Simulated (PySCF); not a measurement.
# How the numerical set-up moves the result for Tl⁻ (triplet), part 2 of 3

PySCF 2.14.0; each run moves one setting of the base script, with the edits that it forces.

### 4 Integration grid (20, 50)

Run 2 changes integration grid: default → (20, 50).

The input, input.py:

```python
from pyscf import gto, dft

mol = gto.M(
    atom='Tl 0 0 0',
    basis='sbkjc',
    ecp={'Tl': 'sbkjc'},
    charge=-1,
    spin=2,
    symmetry=True,
    verbose=4,
)
mf = dft.UKS(mol, xc='bhandhlyp')
mf.grids.atom_grid = (20, 50)
mf.kernel()
mf.mulliken_pop()
mf.dip_moment()
print('orbital energies (hartree):', [e[max(0, n-3):n+3].round(4) for e, n in zip(mf.mo_energy, mol.nelec)])
```

The run is started by

```console
$ OMP_NUM_THREADS=1 python input.py
```

The log of the run:

```text
[lines on the frontier levels of each cycle are left out]
[... 4 set-up lines left out, the same as in an earlier log ...]
[INPUT] num. electrons = 22
[... 13 set-up lines left out, the same as in an earlier log ...]
num. orbitals of irrep s+0 = 4
num. orbitals of irrep p-1 = 4
num. orbitals of irrep p+0 = 4
num. orbitals of irrep p+1 = 4
num. orbitals of irrep d-2 = 3
num. orbitals of irrep d-1 = 3
num. orbitals of irrep d+0 = 3
num. orbitals of irrep d+1 = 3
num. orbitals of irrep d+2 = 3
number of shells = 11
number of NR pGTOs = 57
number of NR cGTOs = 31
basis = sbkjc
ecp = {'Tl': 'sbkjc'}
[... 1 set-up line left out, the same as in an earlier log ...]
******** <class 'pyscf.dft.uks_symm.SymAdaptedUKS'> ********
method = SymAdaptedUKS
[... 12 set-up lines left out, the same as in an earlier log ...]
number electrons alpha = 12  beta = 10
[... 13 set-up lines left out, the same as in an earlier log ...]
User specified grid scheme (20, 50)
[... 2 set-up lines left out, the same as in an earlier log ...]
    22 free electrons in irreps s+0 p-1 p+0 p+1 d-2 d-1 d+0 d+1 d+2
[... 1 set-up line left out, the same as in an earlier log ...]
tot grids = 1264
init E= -172.698378081439

cycle= 1 E= -163.045043972625  delta_E= 9.65  |g|= 4.26  |ddm|= 4.93
cycle= 2 E= -169.329398743426  delta_E= -6.28  |g|= 3.49  |ddm|= 6.73
cycle= 3 E= -172.178569636879  delta_E= -2.85  |g|= 0.861  |ddm|= 3.08
cycle= 4 E= -172.530378312199  delta_E= -0.352  |g|= 0.0336  |ddm|= 1.93
cycle= 5 E= -172.533170482814  delta_E= -0.00279  |g|= 0.0119  |ddm|= 0.223
cycle= 6 E= -172.533363497605  delta_E= -0.000193  |g|= 0.00146  |ddm|= 0.0663
cycle= 7 E= -172.53336767447  delta_E= -4.18e-06  |g|= 0.000229  |ddm|= 0.0121
cycle= 8 E= -172.533367719972  delta_E= -4.55e-08  |g|= 1.77e-05  |ddm|= 0.00131
cycle= 9 E= -172.533367720132  delta_E= -1.6e-10  |g|= 1.46e-06  |ddm|= 3.49e-05
Extra cycle  E= -172.533367720133  delta_E= -1.62e-12  |g|= 1e-06  |ddm|= 7.23e-06
converged SCF energy = -172.533367720133  <S^2> = 2.0018829  2S+1 = 3.001255
 ** Mulliken pop       alpha | beta **
pop of  0 Tl 5s        1.00315 | 1.00288
pop of  0 Tl 6s        0.55712 | 0.62332
pop of  0 Tl 7s        0.41552 | 0.34793
pop of  0 Tl 8s        0.02422 | 0.02587
pop of  0 Tl 5px       0.98919 | 0.98905
pop of  0 Tl 5py       0.98930 | 0.98981
pop of  0 Tl 5pz       0.98919 | 0.98906
pop of  0 Tl 6px       0.22563 | 0.00488
pop of  0 Tl 6py       0.00560 | 0.00535
pop of  0 Tl 6pz       0.22579 | 0.00487
pop of  0 Tl 7px       0.77208 | -0.00004
pop of  0 Tl 7py      -0.00012 | -0.00012
pop of  0 Tl 7pz       0.77192 | -0.00004
pop of  0 Tl 8px       0.01310 | 0.00611
pop of  0 Tl 8py       0.00522 | 0.00495
pop of  0 Tl 8pz       0.01311 | 0.00611
pop of  0 Tl 5dxy      0.66720 | 0.67234
pop of  0 Tl 5dyz      0.66719 | 0.67232
pop of  0 Tl 5dz^2     0.66714 | 0.67469
pop of  0 Tl 5dxz      0.66708 | 0.67589
pop of  0 Tl 5dx2-y2    0.66726 | 0.67235
pop of  0 Tl 6dxy      0.25776 | 0.25941
pop of  0 Tl 6dyz      0.25777 | 0.25943
pop of  0 Tl 6dz^2     0.25550 | 0.25823
pop of  0 Tl 6dxz      0.25433 | 0.25760
pop of  0 Tl 6dx2-y2    0.25782 | 0.25944
pop of  0 Tl 7dxy      0.07504 | 0.06824
pop of  0 Tl 7dyz      0.07504 | 0.06825
pop of  0 Tl 7dz^2     0.07736 | 0.06708
pop of  0 Tl 7dxz      0.07860 | 0.06652
pop of  0 Tl 7dx2-y2    0.07491 | 0.06821
In total            12.00000 | 10.00000
 ** Mulliken atomic charges   ( Nelec_alpha | Nelec_beta ) **
charge of  0Tl =     -1.00000  (    12.00000     10.00000 )

WARN: System has nonzero charge -1; the dipole moment is origin-dependent.
Location of origin: [0. 0. 0.]

Dipole moment(X, Y, Z, Debye):  0.00000,  0.00000,  0.00000
orbital energies (hartree): [array([-0.1953,  0.0615,  0.0615,  0.162 ,  0.353 ,  0.4646]), array([-0.4656, -0.462 , -0.1459,  0.1733,  0.1945,  0.1945])]
```

Wall time 0.82 s (1 thread of Arm Neoverse V1, shared host).

The integration grid ((20, 50)) was meant as a poor choice, so the numbers below may not describe Tl⁻ (triplet) as the base run means it. Result: E(SCF) = -172.533368 Eh (-0.0469 eV from the base), 9 cycles, ⟨S²⟩ = 2.002.

### 5 Integration grid 0

Run 3 changes integration grid: default → 0.

The input, input.py:

```python
from pyscf import gto, dft

mol = gto.M(
    atom='Tl 0 0 0',
    basis='sbkjc',
    ecp={'Tl': 'sbkjc'},
    charge=-1,
    spin=2,
    symmetry=True,
    verbose=4,
)
mf = dft.UKS(mol, xc='bhandhlyp')
mf.grids.level = 0
mf.kernel()
mf.mulliken_pop()
mf.dip_moment()
print('orbital energies (hartree):', [e[max(0, n-3):n+3].round(4) for e, n in zip(mf.mo_energy, mol.nelec)])
```

The run is started by

```console
$ OMP_NUM_THREADS=1 python input.py
```

The log of the run:

```text
[lines on the frontier levels of each cycle are left out]
[... 58 set-up lines left out, the same as in an earlier log ...]
grids dens level: 0
[... 6 set-up lines left out, the same as in an earlier log ...]
tot grids = 3192
init E= -172.696818723764

cycle= 1 E= -163.034371365623  delta_E= 9.66  |g|= 4.26  |ddm|= 4.93
cycle= 2 E= -169.325958842613  delta_E= -6.29  |g|= 3.49  |ddm|= 6.74
cycle= 3 E= -172.176389093402  delta_E= -2.85  |g|= 0.862  |ddm|= 3.08
cycle= 4 E= -172.528655183343  delta_E= -0.352  |g|= 0.0336  |ddm|= 1.93
cycle= 5 E= -172.531455407099  delta_E= -0.0028  |g|= 0.0119  |ddm|= 0.224
cycle= 6 E= -172.531649951222  delta_E= -0.000195  |g|= 0.00146  |ddm|= 0.0668
cycle= 7 E= -172.531654154112  delta_E= -4.2e-06  |g|= 0.000228  |ddm|= 0.0122
cycle= 8 E= -172.531654199262  delta_E= -4.51e-08  |g|= 1.79e-05  |ddm|= 0.0013
cycle= 9 E= -172.531654199425  delta_E= -1.63e-10  |g|= 1.48e-06  |ddm|= 3.57e-05
Extra cycle  E= -172.531654199427  delta_E= -1.71e-12  |g|= 1.03e-06  |ddm|= 7.22e-06
converged SCF energy = -172.531654199427  <S^2> = 2.0018856  2S+1 = 3.0012568
 ** Mulliken pop       alpha | beta **
pop of  0 Tl 5s        1.00313 | 1.00286
pop of  0 Tl 6s        0.55717 | 0.62342
pop of  0 Tl 7s        0.41547 | 0.34783
pop of  0 Tl 8s        0.02424 | 0.02589
pop of  0 Tl 5px       0.98895 | 0.98880
pop of  0 Tl 5py       0.98906 | 0.98957
pop of  0 Tl 5pz       0.98894 | 0.98881
pop of  0 Tl 6px       0.22562 | 0.00493
pop of  0 Tl 6py       0.00564 | 0.00540
pop of  0 Tl 6pz       0.22578 | 0.00492
pop of  0 Tl 7px       0.77212 | -0.00005
pop of  0 Tl 7py      -0.00013 | -0.00013
pop of  0 Tl 7pz       0.77196 | -0.00005
pop of  0 Tl 8px       0.01332 | 0.00632
pop of  0 Tl 8py       0.00543 | 0.00516
pop of  0 Tl 8pz       0.01332 | 0.00632
pop of  0 Tl 5dxy      0.66718 | 0.67232
pop of  0 Tl 5dyz      0.66717 | 0.67229
pop of  0 Tl 5dz^2     0.66713 | 0.67466
pop of  0 Tl 5dxz      0.66707 | 0.67586
pop of  0 Tl 5dx2-y2    0.66725 | 0.67232
pop of  0 Tl 6dxy      0.25777 | 0.25945
pop of  0 Tl 6dyz      0.25779 | 0.25947
pop of  0 Tl 6dz^2     0.25551 | 0.25827
pop of  0 Tl 6dxz      0.25433 | 0.25764
pop of  0 Tl 6dx2-y2    0.25784 | 0.25948
pop of  0 Tl 7dxy      0.07504 | 0.06823
pop of  0 Tl 7dyz      0.07504 | 0.06824
pop of  0 Tl 7dz^2     0.07736 | 0.06707
pop of  0 Tl 7dxz      0.07860 | 0.06650
pop of  0 Tl 7dx2-y2    0.07491 | 0.06819
In total            12.00000 | 10.00000
 ** Mulliken atomic charges   ( Nelec_alpha | Nelec_beta ) **
charge of  0Tl =     -1.00000  (    12.00000     10.00000 )

WARN: System has nonzero charge -1; the dipole moment is origin-dependent.
Location of origin: [0. 0. 0.]

Dipole moment(X, Y, Z, Debye):  0.00000,  0.00000,  0.00000
orbital energies (hartree): [array([-0.1953,  0.0615,  0.0616,  0.162 ,  0.353 ,  0.4646]), array([-0.4656, -0.4621, -0.1459,  0.1733,  0.1945,  0.1945])]
```

It took 0.8 s on 1 thread of Arm Neoverse V1, shared host.

The integration grid (0) was meant as a poor choice; here it moves the energy by under 1 mEh. Outcome: E(SCF) = -172.531654 Eh (-0.0003 eV from the base), 9 cycles, ⟨S²⟩ = 2.002.

### 6 Integration grid 6

Run 4 changes integration grid: default → 6.

The input, input.py:

```python
from pyscf import gto, dft

mol = gto.M(
    atom='Tl 0 0 0',
    basis='sbkjc',
    ecp={'Tl': 'sbkjc'},
    charge=-1,
    spin=2,
    symmetry=True,
    verbose=4,
)
mf = dft.UKS(mol, xc='bhandhlyp')
mf.grids.level = 6
mf.kernel()
mf.mulliken_pop()
mf.dip_moment()
print('orbital energies (hartree):', [e[max(0, n-3):n+3].round(4) for e, n in zip(mf.mo_energy, mol.nelec)])
```

The run is started by

```console
$ OMP_NUM_THREADS=1 python input.py
```

The log of the run:

```text
[lines on the frontier levels of each cycle are left out]
[... 58 set-up lines left out, the same as in an earlier log ...]
grids dens level: 6
[... 6 set-up lines left out, the same as in an earlier log ...]
tot grids = 67688
init E= -172.696813955312

cycle= 1 E= -163.034408127879  delta_E= 9.66  |g|= 4.26  |ddm|= 4.93
cycle= 2 E= -169.325839667151  delta_E= -6.29  |g|= 3.49  |ddm|= 6.74
cycle= 3 E= -172.176076513192  delta_E= -2.85  |g|= 0.862  |ddm|= 3.08
cycle= 4 E= -172.528639997688  delta_E= -0.353  |g|= 0.0336  |ddm|= 1.93
cycle= 5 E= -172.531443904495  delta_E= -0.0028  |g|= 0.0119  |ddm|= 0.224
cycle= 6 E= -172.531638734557  delta_E= -0.000195  |g|= 0.00146  |ddm|= 0.0668
cycle= 7 E= -172.531642935418  delta_E= -4.2e-06  |g|= 0.000228  |ddm|= 0.0122
cycle= 8 E= -172.531642980647  delta_E= -4.52e-08  |g|= 1.79e-05  |ddm|= 0.00131
cycle= 9 E= -172.531642980811  delta_E= -1.64e-10  |g|= 1.48e-06  |ddm|= 3.58e-05
Extra cycle  E= -172.531642980812  delta_E= -1.51e-12  |g|= 1.03e-06  |ddm|= 7.25e-06
converged SCF energy = -172.531642980812  <S^2> = 2.0018856  2S+1 = 3.0012568
 ** Mulliken pop       alpha | beta **
pop of  0 Tl 5s        1.00312 | 1.00286
pop of  0 Tl 6s        0.55716 | 0.62342
pop of  0 Tl 7s        0.41547 | 0.34783
pop of  0 Tl 8s        0.02424 | 0.02589
pop of  0 Tl 5px       0.98895 | 0.98881
pop of  0 Tl 5py       0.98906 | 0.98957
pop of  0 Tl 5pz       0.98894 | 0.98882
pop of  0 Tl 6px       0.22562 | 0.00493
pop of  0 Tl 6py       0.00564 | 0.00540
pop of  0 Tl 6pz       0.22578 | 0.00492
pop of  0 Tl 7px       0.77212 | -0.00005
pop of  0 Tl 7py      -0.00013 | -0.00013
pop of  0 Tl 7pz       0.77196 | -0.00005
pop of  0 Tl 8px       0.01332 | 0.00632
pop of  0 Tl 8py       0.00543 | 0.00516
pop of  0 Tl 8pz       0.01332 | 0.00632
pop of  0 Tl 5dxy      0.66718 | 0.67232
pop of  0 Tl 5dyz      0.66717 | 0.67229
pop of  0 Tl 5dz^2     0.66713 | 0.67466
pop of  0 Tl 5dxz      0.66707 | 0.67586
pop of  0 Tl 5dx2-y2    0.66725 | 0.67232
pop of  0 Tl 6dxy      0.25777 | 0.25945
pop of  0 Tl 6dyz      0.25779 | 0.25947
pop of  0 Tl 6dz^2     0.25551 | 0.25827
pop of  0 Tl 6dxz      0.25433 | 0.25764
pop of  0 Tl 6dx2-y2    0.25784 | 0.25948
pop of  0 Tl 7dxy      0.07504 | 0.06823
pop of  0 Tl 7dyz      0.07504 | 0.06824
pop of  0 Tl 7dz^2     0.07736 | 0.06707
pop of  0 Tl 7dxz      0.07860 | 0.06650
pop of  0 Tl 7dx2-y2    0.07491 | 0.06819
In total            12.00000 | 10.00000
 ** Mulliken atomic charges   ( Nelec_alpha | Nelec_beta ) **
charge of  0Tl =     -1.00000  (    12.00000     10.00000 )

WARN: System has nonzero charge -1; the dipole moment is origin-dependent.
Location of origin: [0. 0. 0.]

Dipole moment(X, Y, Z, Debye):  0.00000,  0.00000,  0.00000
orbital energies (hartree): [array([-0.1953,  0.0615,  0.0616,  0.162 ,  0.353 ,  0.4646]), array([-0.4656, -0.4621, -0.1459,  0.1733,  0.1945,  0.1945])]
```

Run time: 2.4 s. Hardware: 1 thread of Arm Neoverse V1, shared host.

This run: E(SCF) = -172.531643 Eh (no change), 9 cycles, ⟨S²⟩ = 2.002.

(Continued in part 3 of 3.)
